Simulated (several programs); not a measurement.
## TlS (GaSe-type monolayer) from semi-empirical methods to plane-wave DFT

A free-standing GaSe-type monolayer of TlS, relaxed with r2SCAN in the unnamed code, was computed with several methods. In-plane lattice: a = 4.001 Å, b = 4.001 Å, γ = 120.0°; thickness between the outer nuclei 5.26 Å. Tl is surrounded by 3 S at 2.61 Å and 1 Tl at 2.85 Å; S is surrounded by 3 Tl at 2.61 Å. Note: simulated data, non-magnetic, for a generated structure that need not be the stable one.

```yaml
crystal:
  lattice:
    - [4.00089, 0.00000, 0.00000]
    - [-2.00045, 3.46488, 0.00000]
    - [0.00000, 0.00000, 33.65485]
  atoms:
    - { symbol: Tl, position: [0.33333, 0.66667, 0.36912] }
    - { symbol: Tl, position: [0.33333, 0.66667, 0.28458] }
    - { symbol: S, position: [0.66667, 0.33333, 0.40505] }
    - { symbol: S, position: [0.66667, 0.33333, 0.24865] }
```
Periodic in the plane only; c spans the vacuum.

Gaps and times are for a single point on this cell. Times are rough, from shared hosts (Arm Neoverse V1), and each method has its own mesh and cell size. PM7 (MOPAC), GFN1-xTB (tblite), GFN2-xTB (tblite) treat a cluster of cells at its zone centre, which samples few k points: where these miss a band edge, the gap comes out too large for that reason alone. Gaps from k meshes are read at a limited set of points (mesh, symmetry points, PBE's band edges), so each method's own least gap may be somewhat smaller. xTB and the PM methods were fitted mostly to molecules, and can miss a solid's gap by electronvolts. Minimal bases can be far off for gaps. Times of the plane-wave ladder aren't listed, since it ran on unlike processors and cards. GLLB-SC's gap includes the derivative discontinuity. d marks a direct gap, i an indirect one (no mark: not told apart).

```
                              method              kind  gap (eV)  atoms computed  processor time
                   GFN1-xTB (tblite)     tight binding      0.39         cluster               –
                   GFN2-xTB (tblite)     tight binding      0.53         cluster               –
light PBE (260 eV and a coarse mesh)  light plane-wave    0.81 i               4           6.1 s
              PBE/single zeta (GPAW)       small basis    0.54 i               4               –
                                 PBE         semilocal    0.82 i               4               –
                                 LDA         semilocal    0.71 i               4               –
                             PBE+SOC         semilocal    0.83 i               4               –
                              r2SCAN         semilocal    1.03 i               4               –
                                PBE0            hybrid    2.05 i               4               –
                      GLLB-SC (GPAW)   model potential      1.52               4               –
                         PM7 (MOPAC)    semi-empirical      3.74         cluster               –
                               HSE06            hybrid    1.42 i               4               –
                           HSE06+SOC            hybrid    1.44 i               4               –
```

Against HSE06 (1.42 eV) and with closed or daggered gaps left aside, the nearest gap at the points sampled is that of HSE06+SOC (+0.02 eV) and the farthest that of PM7 (MOPAC) (+2.32 eV). HSE06 is only a yardstick of convenience, and nearness to it can be luck.

Only the rows marked +SOC include spin-orbit coupling.
